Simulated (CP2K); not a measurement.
# GeH2 (SMILES [H][Ge][H]) at MNDO, part 2 of 2

CP2K 2026.2.

## 3. The distorted shape

The input, molecule.xyz:

```xyz
3

Ge     0.114027    -0.009927    -0.663061
H      1.098840    -0.017820     0.398440
H     -0.993993     0.025993     0.500539
```

The input, calc.py:

```python
import numpy as np
from ase.io import read
from ase.calculators.cp2k import CP2K

atoms = read("molecule.xyz")
atoms.set_cell([18.1, 16.0, 17.2])
atoms.center()
cp2k_input = """
&FORCE_EVAL
  METHOD QS
  &DFT
    CHARGE 0
    MULTIPLICITY 1
    &QS
      METHOD MNDO
      EPS_DEFAULT 1.0E-10
      &SE
        &COULOMB
          CUTOFF [angstrom] 50
          RC_RANGE [angstrom] 0
        &END COULOMB
        &EXCHANGE
          CUTOFF [angstrom] 50
          RC_RANGE [angstrom] 0
        &END EXCHANGE
      &END SE
    &END QS
    &POISSON
      PERIODIC NONE
      POISSON_SOLVER ANALYTIC
    &END POISSON
    &SCF
      SCF_GUESS ATOMIC
      EPS_SCF 1.0E-07
      MAX_SCF 100
      ADDED_MOS 2
      &DIAGONALIZATION
        ALGORITHM STANDARD
      &END DIAGONALIZATION
      &MIXING
        METHOD DIRECT_P_MIXING
        ALPHA 0.4
      &END MIXING
    &END SCF
    &PRINT
      &MOMENTS
        PERIODIC F
        REFERENCE COM
        MAX_MOMENT 1
      &END MOMENTS
      &MO ON
        ENERGIES T
        OCCUPATION_NUMBERS T
        NDIGITS 6
        &EACH
          QS_SCF 0
        &END EACH
        ADD_LAST NUMERIC
      &END MO
      &HIRSHFELD OFF
      &END HIRSHFELD
    &END PRINT
  &END DFT
  &SUBSYS
  &END SUBSYS
&END FORCE_EVAL
"""
calculator = CP2K(command="cp2k.psmp -s", label="gas", inp=cp2k_input, basis_set=None, basis_set_file=None, potential_file=None, pseudo_potential=None, xc=None, cutoff=None, max_scf=None, charge=None, uks=False,
            force_eval_method=None, print_level="LOW", poisson_solver=None, stress_tensor=False)
atoms.calc = calculator
print("E / eV:", round(atoms.get_potential_energy(), 6))
forces = atoms.get_forces()
print(np.array2string(forces, precision=5, suppress_small=True))
print("largest force / (eV/A): %.4f" % np.linalg.norm(forces, axis=1).max())
```

Started as:

```
$ OMP_NUM_THREADS=1 python calc.py
```

Output:

```text
E / eV: -106.044956
[[-1.48937  0.04839  1.57361]
 [ 0.56597 -0.01191 -0.03266]
 [ 0.9234  -0.03649 -1.54095]]
largest force / (eV/A): 2.1672
```

gas.out:

```text
CP2K| version string:                                       CP2K version 2026.2
 CP2K| Input file name                                                   gas.inp

 GLOBAL| Basis set file name                                           BASIS_SET
 GLOBAL| Potential file name                                           POTENTIAL
 GLOBAL| Coordinate file name                                      __STD_INPUT__
 GLOBAL| Method name                                                        CP2K
 GLOBAL| Project name                                                        gas
 GLOBAL| Run type                                                   ENERGY_FORCE
 GLOBAL| FFT library                                                       FFTW3
 GLOBAL| Diagonalization library                                       ScaLAPACK
 GLOBAL| Global print level                                                  LOW
 GLOBAL| Total number of message passing processes                             1
 GLOBAL| Number of threads for this process                                    1
 GLOBAL| CPU model name                                                  UNKNOWN

 GENERATE|  Preliminary Number of Bonds generated:                             0
 GENERATE|  Achieved consistency in connectivity generation.

 *** WARNING in qs_kind_types.F:2264 :: Information provided in the input ***
 *** file regarding BASIS for KIND <Ge> will be ignored!                  ***

 *** WARNING in qs_kind_types.F:2264 :: Information provided in the input ***
 *** file regarding BASIS for KIND <H> will be ignored!                   ***

                                   2008 - 2015

 SEMIEMPIRICAL|                             Coulomb Integral cutoff/taper values
 SEMIEMPIRICAL| Cutoff [a.u.]                                             94.486
 SEMIEMPIRICAL| Taper  [a.u.]                                             94.486
 SEMIEMPIRICAL| Range  [a.u.]                                              0.000

 SEMIEMPIRICAL|                            Exchange Integral cutoff/taper values
 SEMIEMPIRICAL| Cutoff [a.u.]                                             94.486
 SEMIEMPIRICAL| Taper  [a.u.]                                             94.486
 SEMIEMPIRICAL| Range  [a.u.]                                              0.000

 TOTAL NUMBERS AND MAXIMUM NUMBERS

  Total number of            - Atomic kinds:                                   2
                             - Atoms:                                          3
                             - Shell sets:                                     4
                             - Shells:                                         4
                             - Primitive Cartesian functions:                 24
                             - Cartesian basis functions:                      6
                             - Spherical basis functions:                      6

  Maximum angular momentum of the orbital basis functions:                     1

 SCF PARAMETERS         Density guess:                                    ATOMIC
                        --------------------------------------------------------
                        max_scf:                                             100
                        max_scf_history:                                       0
                        max_diis:                                              4
                        --------------------------------------------------------
                        eps_scf:                                        1.00E-07
                        eps_scf_history:                                0.00E+00
                        eps_diis:                                       1.00E-01
                        eps_eigval:                                     1.00E-05
                        --------------------------------------------------------
                        level_shift [a.u.]:                             0.000000
                        added MOs                                         2    0
                        --------------------------------------------------------
                        Mixing method:                           DIRECT_P_MIXING
                        --------------------------------------------------------
                        No outer SCF

 Extrapolation method: initial_guess

 Number of electrons:                                                          6
 Number of occupied orbitals:                                                  3
 Number of molecular orbitals:                                                 5

 Number of orbital functions:                                                  6
 Number of independent orbital functions:                                      6

 SCF WAVEFUNCTION OPTIMIZATION

  Step     Update method      Time    Convergence         Total energy    Change
  ------------------------------------------------------------------------------
     1 P_Mix/Diag. 0.40E+00    0.0     0.99964169        -2.9295284109 -2.93E+00
     2 P_Mix/Diag. 0.40E+00    0.0     0.59980569        -3.2025992740 -2.73E-01
     3 P_Mix/Diag. 0.40E+00    0.0     0.35989479        -3.4385897990 -2.36E-01
     4 P_Mix/Diag. 0.40E+00    0.0     0.21594465        -3.6064793540 -1.68E-01
     5 P_Mix/Diag. 0.40E+00    0.0     0.12957260        -3.7168451055 -1.10E-01
     6 P_Mix/Diag. 0.40E+00    0.0     0.07774812        -3.7866305071 -6.98E-02
     7 DIIS/Diag.  0.31E-02    0.0     0.08486054        -3.8298480755 -4.32E-02
     8 DIIS/Diag.  0.15E-02    0.0     0.00068635        -3.8970607042 -6.72E-02
     9 DIIS/Diag.  0.15E-02    0.0     0.01998284        -3.8970618274 -1.12E-06
    10 DIIS/Diag.  0.12E-02    0.0     0.01174145        -3.8970680185 -6.19E-06
    11 DIIS/Diag.  0.22E-03    0.0     0.00140084        -3.8970802243 -1.22E-05
    12 DIIS/Diag.  0.11E-04    0.0     0.00003102        -3.8970805850 -3.61E-07
    13 DIIS/Diag.  0.36E-05    0.0     0.00001146        -3.8970805854 -4.35E-10
    14 DIIS/Diag.  0.13E-05    0.0     0.00000328        -3.8970805855 -6.05E-11
    15 DIIS/Diag.  0.29E-06    0.0     0.00000051        -3.8970805855 -8.70E-12
    16 DIIS/Diag.  0.17E-06    0.0     0.00000040        -3.8970805855 -2.34E-13
    17 DIIS/Diag.  0.11E-06    0.0     0.00000010        -3.8970805855 -8.97E-14

  *** SCF run converged in    17 steps ***

  Core-core repulsion energy [eV]:                             67.73616745356243
  Core Hamiltonian energy [eV]:                              -136.97074934192662
  Two-electron integral energy [eV]:                          -73.62074768731063
  Electronic energy [eV]:                                    -173.78112318558192

  Total energy [eV]:                                         -106.04495573201952

  Atomic reference energy [eV]:                               108.46129578207295
  Heat of formation [kcal/mol]:                                55.72212971724460

 MO| EIGENVALUES AND OCCUPATION NUMBERS
 MO|
 MO|  Index      Eigenvalue [a.u.]        Eigenvalue [eV]             Occupation
 MO|      1              -0.533854             -14.526909               2.000000
 MO|      2              -0.384587             -10.465143               2.000000
 MO|      3              -0.278787              -7.586169               2.000000
 MO|      4               0.016019               0.435894               0.000000
 MO|      5               0.090875               2.472835               0.000000
 MO| Sum:                                                               6.000000
 MO| E(Fermi):           -0.278787 a.u.         -7.586169 eV
 MO| Band gap:            0.294805 a.u.          8.022064 eV

 SE_DIPOLE| Dipole type                                             non-periodic
 SE_DIPOLE| Moment [a.u.]          -0.13201225       0.01034048       0.66715516
 SE_DIPOLE| Moment [Debye]         -0.33554165       0.02628287       1.69573911
 SE_DIPOLE| Derivative [a.u.]       0.00000000       0.00000000       0.00000000

 ENERGY| Total FORCE_EVAL ( QS ) energy [hartree]             -3.897080585501704

 -------------------------------------------------------------------------------
 -                                                                             -
 -                                T I M I N G                                  -
 -                                                                             -
 -------------------------------------------------------------------------------
 SUBROUTINE                       CALLS  ASD         SELF TIME        TOTAL TIME
                                MAXIMUM       AVERAGE  MAXIMUM  AVERAGE  MAXIMUM
 CP2K                                 1  1.0    0.036    0.036    0.061    0.061
 qs_forces                            1  2.0    0.000    0.000    0.016    0.016
 qs_energies                          1  3.0    0.000    0.000    0.015    0.015
 scf_env_do_scf                       1  4.0    0.000    0.000    0.014    0.014
 scf_env_do_scf_inner_loop           17  5.0    0.000    0.000    0.014    0.014
 qs_scf_new_mos                      17  6.0    0.000    0.000    0.010    0.010
 calculate_dm_sparse                 17  7.0    0.000    0.000    0.007    0.007
 cp_dbcsr_plus_fm_fm_t               17  8.0    0.000    0.000    0.007    0.007
 read_input                           1  2.0    0.004    0.004    0.006    0.006
 dbcsr_multiply_generic              17  9.0    0.000    0.000    0.005    0.005
 rebuild_ks_matrix                   18  6.8    0.000    0.000    0.003    0.003
 build_se_fock_matrix                18  7.8    0.000    0.000    0.003    0.003
 qs_ks_update_qs_env                 17  6.0    0.000    0.000    0.003    0.003
 make_m2s                            34 10.0    0.000    0.000    0.003    0.003
 build_fock_matrix_coulomb           18  8.8    0.000    0.000    0.002    0.002
 -------------------------------------------------------------------------------

 -------------------------------------------------------------------------------
```

It took 0.72 s on 1 thread of Arm Neoverse V2, shared host.

## 4. Results

What follows sums up all 2 parts.

At MNDO:

| quantity | value |
| --- | --- |
| first shape: total energy | -3.89206 Eh |
| first shape: dipole moment | 1.96 D |
| first shape: HOMO energy | -7.64 eV |
| first shape: LUMO energy | 0.26 eV |
| first shape: HOMO–LUMO gap | 7.90 eV |
| first shape: heat of formation | 58.9 kcal/mol |
| distorted shape: total energy | -3.89708 Eh |
| distorted shape: dipole moment | 1.73 D |
| distorted shape: HOMO energy | -7.59 eV |
| distorted shape: LUMO energy | 0.44 eV |
| distorted shape: HOMO–LUMO gap | 8.02 eV |
| distorted shape: heat of formation | 55.7 kcal/mol |
| energy change with the Ge1–H2 bond shortened from 1.609 to 1.448 Å | -0.137 eV |

**Reading.** With the Ge1–H2 bond shortened from 1.609 to 1.448 Å the energy falls by 0.14 eV (3.2 kcal/mol). The first shape isn't relaxed at this level, so the change isn't measured from a minimum.
